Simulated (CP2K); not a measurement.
# BSiH3SO (SMILES S[SiH]1BO1), run twice

Wanted: energy and forces of BSiH3SO, IPEA1-xTB.

The results are computed with CP2K 2026.2.

**1. Starting point**

BSiH3SO: 7 atoms, total charge 0, spin state singlet. As SMILES, `S[SiH]1BO1`. The shape is that of a GFN2-xTB optimisation. This is one conformer, not always the lowest.

Bond lengths: S1–Si2 2.156 Å, Si2–B3 1.891 Å, Si2–O4 1.829 Å, B3–O4 1.306 Å, S1–H5 1.323 Å, Si2–H6 1.454 Å, B3–H7 1.155 Å. Some angles: S1–Si2–B3 119.3°, S1–Si2–O4 104.1°, B3–Si2–O4 41.1°, Si2–B3–O4 66.9°, Si2–O4–B3 72.0°, S1–Si2–H6 107.3°, B3–Si2–H6 123.1°, O4–Si2–H6 99.5°, Si2–S1–H5 95.9°, Si2–B3–H7 157.9°.

**2. The input as first written**

Input file gas.inp:

```
&force_eval
  method QS
  &dft
    &QUICKSTEP
      method XTB
      eps_default 1.0E-10
      &xtb
        gfn_type TBLITE
        &tblite
          method IPEA1
        &end tblite
        check_atomic_charges F
      &end xtb
    &end qs
    &poisson
      periodic NONE
      poisson_solver ANALYTIC
    &end poisson
    &scf
      scf_guess ATOMIC
      eps_scf 1.0E-07
      max_scf 150
      added_mos 2
      &diagonalization
        algorithm STANDARD
      &end diagonalization
      &mixing
        method DIRECT_P_MIXING
        alpha 0.4
      &end mixing
      &smear ON
        method FERMI_DIRAC
        electronic_temperature [K] 300
      &end smear
    &end scf
    &print
      &moments
        periodic F
        reference COM
        max_moment 1
      &end moments
      &mo ON
        energies T
        occupation_numbers T
        ndigits 6
        &each
          qs_scf 0
        &end each
        add_last NUMERIC
      &end mo
      &hirshfeld OFF
      &end hirshfeld
    &end print
  &end dft
  &subsys
    &cell
      abc 20.2 19.7 17.6
      periodic NONE
    &end cell
    &coord
      SCALED T
      S    0.40429381   0.50687005   0.54486477
      Si   0.50978936   0.52318883   0.54214205
      B    0.56617302   0.45130457   0.51242727
      O    0.53671955   0.48063401   0.45513523
      H    0.39726411   0.49883147   0.47066307
      H    0.52067351   0.59337056   0.51979943
      H    0.60273589   0.40662944   0.51928864
    &end coord
  &end subsys
  &print
    &forces ON
    &end forces
  &end print
&end force_eval
&global
  project gas
  run_type ENERGY_FORCE
  print_level MEDIUM
&end global
```

On the command line:

```sh
$ OMP_NUM_THREADS=1 cp2k.psmp gas.inp > gas.out
```

Standard output:

```text
Possible matches for unknown subsection

 QUICKSTEP

   keyword UKS in section %__ROOT__%FORCE_EVAL%DFT score:  104
   keyword MULTIP in section %__ROOT__%FORCE_EVAL%DFT score:  104
   keyword ROKS in section %__ROOT__%FORCE_EVAL%DFT score:  103
   enum MULLIKEN in section %__ROOT__%FORCE_EVAL%DFT for keyword PLUS_U_METHOD score:  103
   keyword SUBCELLS in section %__ROOT__%FORCE_EVAL%DFT score:  103

 *******************************************************************************
 *   ___                                                                       *
 *  /   \                                                                      *
 * [ABORT]                                                                     *
 *  \___/               unknown subsection QUICKSTEP of section DFT            *
 *    |                                                                        *
 *  O/|                                                                        *
 * /| |                                                                        *
 * / \                                               input/input_parsing.F:192 *
 *******************************************************************************

 ===== Routine Calling Stack =====

            4 section_vals_parse
            3 section_vals_parse
            2 section_vals_parse
            1 read_input
```

Run time: 0.97 s. Hardware: 1 thread of Intel Xeon Platinum 8375C at 2.90GHz (Ice Lake), shared host; peak memory 0.16 GiB.

**3. Diagnosis**

The program refused the input.

The telling line is `\___/               unknown subsection QUICKSTEP of section DFT`. The fault: unknown section.

**4. Second attempt**

Input file molecule.inp:

```
&GLOBAL
  PROJECT molecule
  RUN_TYPE ENERGY_FORCE
  PRINT_LEVEL MEDIUM
&END GLOBAL

&FORCE_EVAL
  METHOD QS
  &DFT
    &QS
      METHOD XTB
      EPS_DEFAULT 1.0E-10
      &XTB
        GFN_TYPE TBLITE
        &TBLITE
          METHOD IPEA1
        &END TBLITE
        CHECK_ATOMIC_CHARGES F
      &END XTB
    &END QS
    &POISSON
      PERIODIC NONE
      POISSON_SOLVER ANALYTIC
    &END POISSON
    &SCF
      SCF_GUESS ATOMIC
      EPS_SCF 1.0E-07
      MAX_SCF 150
      ADDED_MOS 2
      &DIAGONALIZATION
        ALGORITHM STANDARD
      &END DIAGONALIZATION
      &MIXING
        METHOD DIRECT_P_MIXING
        ALPHA 0.4
      &END MIXING
      &SMEAR ON
        METHOD FERMI_DIRAC
        ELECTRONIC_TEMPERATURE [K] 300
      &END SMEAR
    &END SCF
    # extra output
    &PRINT
      &MOMENTS
        PERIODIC F
        REFERENCE COM
        MAX_MOMENT 1
      &END MOMENTS
      &MO ON
        ENERGIES T
        OCCUPATION_NUMBERS T
        NDIGITS 6
        &EACH
          QS_SCF 0
        &END EACH
        ADD_LAST NUMERIC
      &END MO
      &HIRSHFELD OFF
      &END HIRSHFELD
    &END PRINT
  &END DFT
  # structure
  &SUBSYS
    &CELL
      ABC 20.2 19.7 17.6
      PERIODIC NONE
    &END CELL
    &COORD
      SCALED T
      S    0.40429381   0.50687005   0.54486477
      Si   0.50978936   0.52318883   0.54214205
      B    0.56617302   0.45130457   0.51242727
      O    0.53671955   0.48063401   0.45513523
      H    0.39726411   0.49883147   0.47066307
      H    0.52067351   0.59337056   0.51979943
      H    0.60273589   0.40662944   0.51928864
    &END COORD
  &END SUBSYS
  # extra output
  &PRINT
    &FORCES ON
    &END FORCES
  &END PRINT
&END FORCE_EVAL
```

On the command line:

```sh
$ OMP_NUM_THREADS=1 cp2k.psmp -i molecule.inp > molecule.out 2>&1
```

Standard output:

```text
CP2K| version string:                                       CP2K version 2026.2
[...]
 GLOBAL| Method name                                                        CP2K
[...]
 GLOBAL| Run type                                                   ENERGY_FORCE
[...]
                             - Atoms:                                          7
[...]
                             - Spherical basis functions:                     34
[...]
 Number of electrons:                                                         22
[...]
  *** SCF run converged in    16 steps ***
[...]
  Fermi energy:                                                -0.29873599669388
[...]
 TB_DIPOLE| Moment [Debye]         -0.23381161       0.41281803       0.66075560
 TB_DIPOLE| Derivative [a.u.]       0.00000000       0.00000000       0.00000000
[...]
 ENERGY| Total FORCE_EVAL ( QS ) energy [hartree]            -13.737541659686103
 FORCES| Atomic forces [hartree/bohr]
 FORCES|   Atom     x               y               z               |f|
 FORCES|      1  2.30300702E-02  5.11011899E-03 -2.74510661E-03   2.37493802E-02
 FORCES|      2 -4.45595282E-02  2.55858947E-02 -1.56427435E-02   5.37111253E-02
 FORCES|      3  1.91502840E-02 -1.56591328E-02  3.92224512E-03   2.50464733E-02
 FORCES|      4 -5.66415337E-03  8.37966943E-03  8.37772450E-03   1.31334596E-02
 FORCES|      5  1.21991118E-03  8.49939549E-04  5.21626492E-03   5.42402067E-03
 FORCES|      6 -2.12890612E-03 -1.07376331E-02  5.54435778E-03   1.22706523E-02
 FORCES|      7  8.95232221E-03 -1.35288568E-02 -4.67274224E-03   1.68821966E-02
 FORCES| Sum    -1.87350135E-16 -9.36750677E-17  3.46944695E-18
 FORCES| Total atomic force                                       2.09492550E-16
[...]
```

Run time: 0.89 s. Hardware: 1 thread of Intel Xeon Platinum 8375C at 2.90GHz (Ice Lake), shared host; peak memory 0.19 GiB.

**5. What came out**

At IPEA1-xTB:

| quantity | value |
| --- | --- |
| total energy | -13.73754 Eh |
| dipole moment (from atomic charges alone) | 0.81 D |
| HOMO energy | -11.33 eV |
| LUMO energy | -7.23 eV |
| HOMO–LUMO gap | 4.09 eV |
| largest force on an atom | 2.762 eV/Å |

**Reading.** Mulliken charges run from -0.22 on O4 to +0.25 on Si2. The largest force is 2.76 eV/Å: the shape isn't a stationary point for this species at this level.
